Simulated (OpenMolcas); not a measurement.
# A workflow on AsH2 (SMILES [AsH2])

We compute a series of 14 runs (ROHF/ANO-R0, CASSCF(7,6)/ANO-R1, CASPT2[IPEA 0.15](7,6)/ANO-R1, CASPT2[IPEA 0](7,6)/ANO-R1, SC-NEVPT2(7,6)/ANO-R1, MC-PDFT[tBLYP](7,6)/ANO-R1) of AsH2. 

The calculation is run with OpenMolcas 26.06.

1 further run of the same task is left out (it didn't finish).

## 1. The molecule

The species is AsH2 (3 atoms), meant as a doublet with charge 0. SMILES: `[AsH2]`. Geometry: relaxed at PBE0-D4/def2-TZVP.

Bond lengths: As1–H2 1.526 Å, As1–H3 1.526 Å. Angles: H2–As1–H3 90.7°.

## 2. A single-point energy at ROHF/ANO-R0 (sfX2C) (run 1)

step1.input reads:

```
* AsH2 Hartree-Fock

&gateway
 xbas
 As.ANO-R0
 H.ANO-R0
 End of Basis
 zmat
 As1
 H2 1 1.526345
 H3 1 1.526354 2 90.69861
 End of ZMAT
 finite
 rx2c

&seward

&scf
 uhf
 spin = 2
 prorbitals = 1

&rasscf
 fileorb = $Project.UnaOrb
 spin = 2
 nactel = 1 0 0
 inactive = 17
 ras2 = 1
 outorbitals = Canonical
 orblisting = Few
```

Started as:

```console
$ export MOLCAS_MEM=1860
$ pymolcas step1.input > step1.log
```

What it wrote:

```text
--- Start Module: gateway ---
[...]
--- Stop Module: gateway /rc=_RC_ALL_IS_WELL_ ---
[...]
      Basis functions           20
[...]
--- Start Module: scf ---
[...]
       Convergence after   9 Iterations
[...]
::    Total SCF energy                              -2260.0278234202
[...]
      Total spin, S                                     0.5028873824
[...]
--- Stop Module: scf /rc=_RC_ALL_IS_WELL_ ---
--- Start Module: rasscf ---
[...]
      Number of active orbitals                  1
[...]
      Spin quantum number                      0.5
[...]
      Active orbitals                            1
[...]
      Number of CSFs                             1
[...]
      Number of root(s) required                 1
[...]
      Convergence after  7 iterations
[...]
      printout of CI-coefficients larger than  0.05 for root  1
      energy=   -2260.027037
      conf/sym  1     Coeff  Weight
             1  u   1.00000 1.00000
      Natural orbitals and occupation numbers for root  1
      sym 1:   1.000000
      ************************************************************************************************************************
      *                                                    Final results                                                     *
[...]
::    RASSCF root number  1 Total energy:  -2260.02703675
[...]
      Total electronic charge=   35.000000
      Total            charge=   -0.000000
[...]
      Dipole Moment (debye):
      Origin of the operator (angstrom)=    0.0200    0.0000    0.0198
                   X= -2.9957E-01               Y=  4.8944E-13               Z= -2.9592E-01           Total=  4.2108E-01
      Quadrupole Moment (debye*angstrom):
[...]
--- Stop Module: rasscf /rc=_RC_ALL_IS_WELL_ ---
[...]
```

Wall time 4.2 s (1 thread of Intel Xeon Platinum 8259CL at 2.50GHz (Skylake/Cascade Lake), shared host); peak memory 0.37 GiB.

## 3. The vertical excitations at CASSCF(7,6)/ANO-R1 (sfX2C, 3 states averaged) (run 2)

step2.inp reads:

```
* AsH2 CASSCF
>>> EXPORT MOLCAS_PRINT=2
&GATEWAY
XBAS
As.ANO-R0
H.ANO-R0
End of Basis
ZMAT
As1
H2 1 1.526345
H3 1 1.526354 2 90.69861
End of ZMAT
FINITE
RX2C
&SEWARD
&RASSCF
FILEORB=$CurrDir/step1.RasOrb
SPIN=2
NACTEL=7 0 0
INACTIVE=14
RAS2=6
CIROOT=3 3 1
ORBLISTING=Nothing
>>> COPY $Project.RunFile RUNFIL1
>>> COPY $Project.RasOrb INPORB
&GATEWAY
XBAS
As.ANO-R1
H.ANO-R1
End of Basis
ZMAT
As1
H2 1 1.526345
H3 1 1.526354 2 90.69861
End of ZMAT
FINITE
RX2C
&SEWARD
>>> COPY $Project.RunFile RUNFIL2
&EXPBAS
&RASSCF
FILEORB=$Project.ExpOrb
SPIN=2
NACTEL=7 0 0
INACTIVE=14
RAS2=6
CIROOT=3 3 1
ORBLISTING=Few
```

Started as:

```console
$ export MOLCAS_MEM=1860
$ pymolcas step2.inp > step2.log
```

What it wrote (excerpt; [...] marks lines left out):

```text
--- Start Module: gateway ---
[...]
      Basis functions           20
[...]
      Number of active orbitals                  6
[...]
      Spin quantum number                      0.5
[...]
      Active orbitals                            6
[...]
      Number of CSFs                           210
[...]
      Number of root(s) required                 3
[...]
      Convergence after  6 iterations
[...]
      Natural orbitals and occupation numbers for root  1
      sym 1:   1.994084   1.972299   1.973599   1.000000   0.025267   0.034751
      Natural orbitals and occupation numbers for root  2
      sym 1:   1.986097   1.969546   1.002661   1.997356   0.019973   0.024367
      Natural orbitals and occupation numbers for root  3
      sym 1:   1.989965   1.103753   1.944631   1.790237   0.037865   0.133549
      ************************************************************************************************************************
      *                                                    Final results                                                     *
[...]
::    RASSCF root number  1 Total energy:  -2260.05209936
::    RASSCF root number  2 Total energy:  -2259.94986274
::    RASSCF root number  3 Total energy:  -2259.84592234
[...]
      Basis functions           49
[...]
      Convergence after 14 iterations
[...]
      Natural orbitals and occupation numbers for root  1
      sym 1:   1.994883   1.965874   1.972237   1.000000   0.028985   0.038021
      Natural orbitals and occupation numbers for root  2
      sym 1:   1.982186   1.952755   1.007086   1.998217   0.027464   0.032292
      Natural orbitals and occupation numbers for root  3
      sym 1:   1.986915   1.020915   1.930339   1.982365   0.036654   0.042812
      ************************************************************************************************************************
      *                                                    Final results                                                     *
[...]
::    RASSCF root number  1 Total energy:  -2260.25628359
::    RASSCF root number  2 Total energy:  -2260.13603421
::    RASSCF root number  3 Total energy:  -2260.06134719
[...]
      Dipole Moment (debye):
      Origin of the operator (angstrom)=    0.0200    0.0000    0.0198
                   X=  1.4454E+00               Y=  5.0518E-12               Z=  1.4279E+00           Total=  2.0318E+00
      Quadrupole Moment (debye*angstrom):
[...]
```

Wall time 11 s (1 thread of Intel Xeon Platinum 8259CL at 2.50GHz (Skylake/Cascade Lake), shared host); peak memory 0.39 GiB.

The roots found:

```csv
excited state,energy (eV)
1,3.272
2,5.304
```

Runs 3 to 13 aren't shown in full; the table further down has their settings and results.

## 4. An energy scan at CASSCF(7,6)/ANO-R1 (sfX2C) (run 14)

step14.input reads:

```
>>> COPY $CurrDir/step2.RasOrb $Project.RasOrb
>>> ForEach K in (1, 2, 3, 4, 5, 6, 7, 8)

&gateway
  coord=$CurrDir/point$K.xyz
  basis=ANO-R1
  group=NoSym

&seward

&rasscf
  fileorb=$Project.RasOrb
  spin=2
  nactel=7 0 0
  inactive=14
  ras2=6
  orblisting=Nothing
>>> EndDo
```

Started as:

```console
$ export MOLCAS_MEM=1860
$ pymolcas step14.input > step14.log
```

What it wrote (excerpt; [...] marks lines left out):

```text
[...]
      Basis functions           49
[...]
      Number of active orbitals                  6
[...]
      Spin quantum number                      0.5
[...]
      Active orbitals                            6
[...]
      Number of CSFs                           210
[...]
      Number of root(s) required                 1
[...]
      Convergence after 15 iterations
[...]
      Natural orbitals and occupation numbers for root  1
      sym 1:   1.995095   1.966462   1.973301   0.036186   0.028956   1.000000
      ************************************************************************************************************************
      *                                                    Final results                                                     *
[...]
::    RASSCF root number  1 Total energy:  -2260.25731661
[...]
      Convergence after 10 iterations
[...]
      Natural orbitals and occupation numbers for root  1
      sym 1:   1.995155   1.954835   1.970761   0.047507   0.031741   1.000000
      ************************************************************************************************************************
      *                                                    Final results                                                     *
[...]
::    RASSCF root number  1 Total energy:  -2260.25293058
[...]
      Convergence after 12 iterations
[...]
      Natural orbitals and occupation numbers for root  1
      sym 1:   1.995256   1.663860   1.969016   0.337426   0.034442   1.000000
      ************************************************************************************************************************
      *                                                    Final results                                                     *
[...]
::    RASSCF root number  1 Total energy:  -2260.18053455
[...]
      Convergence after 11 iterations
[...]
::    RASSCF root number  1 Total energy:  -2260.16584264
[...]
      Convergence after 10 iterations
[...]
::    RASSCF root number  1 Total energy:  -2260.16059225
[...]
      Convergence after  7 iterations
[...]
::    RASSCF root number  1 Total energy:  -2260.15923624
[...]
```

Run time: 46 s. Hardware: 1 thread of Intel Xeon Platinum 8259CL at 2.50GHz (Skylake/Cascade Lake), shared host; peak memory 0.41 GiB.

The scan, from its lowest point:

```csv
H3–As1 (Å),energy (kJ/mol)
1.526,0.0
1.679,11.5
1.908,59.9
2.213,133.2
2.595,201.6
3.053,240.2
3.663,253.9
4.579,257.5
```

## 5. All runs side by side

```csv
run,level,start basis,task,partner,energy (Eh),dipole moment (D) of the reference,wall time
1,ROHF/ANO-R0 (sfX2C),–,energy,base,-2260.027037,0.42,4.2 s
2,"CASSCF(7,6)/ANO-R1 (sfX2C, 3 states averaged)",ANO-R0,excited,base,-2260.256284,0.49,11 s
3,"CASPT2[IPEA 0.15](7,6)/ANO-R1 (sfX2C, ipea shift 0.15 Eh, pt2 variant SS, real shift 0.3 Eh, 3 states averaged)",–,excited,other spin,-2260.099520,0.91,11 s
4,"CASPT2[IPEA 0](7,6)/ANO-R1 (sfX2C, ipea shift 0 Eh, pt2 variant SS, real shift 0.3 Eh, 3 states averaged)",–,excited,base,-2260.335082,0.49,6.9 s
5,"CASPT2[IPEA 0](7,6)/ANO-R1 (sfX2C, PCM heptane, ipea shift 0 Eh, pt2 variant RMS, 3 states averaged)",–,excited,base,-2260.336690,0.54,12 s
6,"CASSCF(7,6)/ANO-R1 (sfX2C, root 2, 3 states averaged)",–,optimise,base,-2260.153391,–,82 s
7,"CASSCF(7,6)/ANO-R1 (sfX2C, 3 states averaged, second multiplicity 4, second roots 4)",–,spin-orbit,base,-2260.256284,–,11 s
8,"SC-NEVPT2(7,6)/ANO-R1 (sfX2C, pt2 variant QD-SC-NEVPT2, 3 states averaged)",–,excited,As1–H3 3.05 Å,-2260.228280,0.56,8.7 s
9,"MC-PDFT[tBLYP](7,6)/ANO-R1 (sfX2C, 3 states averaged)",–,excited,base,-2262.061968,–,9.9 s
10,"CASPT2[IPEA 0](7,6)/ANO-R1 (sfX2C, ipea shift 0 Eh, pt2 variant XMS, real shift 0.2 Eh, 3 states averaged)",–,excited,base,-2260.337736,0.49,7.2 s
11,"CASSCF(7,6)/ANO-R1 (sfX2C, 3 states averaged)",–,excited,base,-2260.256284,0.49,6.3 s
12,"CASSCF(7,6)/ANO-R1 (sfX2C, valence bond yes)",–,energy,base,not converged,–,5.7 s
13,"CASSCF(7,6)/ANO-R1 (sfX2C, 3 states averaged, second multiplicity 4, second roots 4)",–,spin-orbit,base,-2260.256284,–,11 s
14,"CASSCF(7,6)/ANO-R1 (sfX2C)",–,scan,base,-2260.257317,–,46 s
```

## 6. Summary of results

```
                                             quantity           value
run 14, CASSCF(7,6)/ANO-R1: lowest energy of the scan  -2260.25732 Eh
```

**Reading.** In run 1 the basis is minimal, so the values are rough. All runs together took 3.9 min, the longest 82 s. 
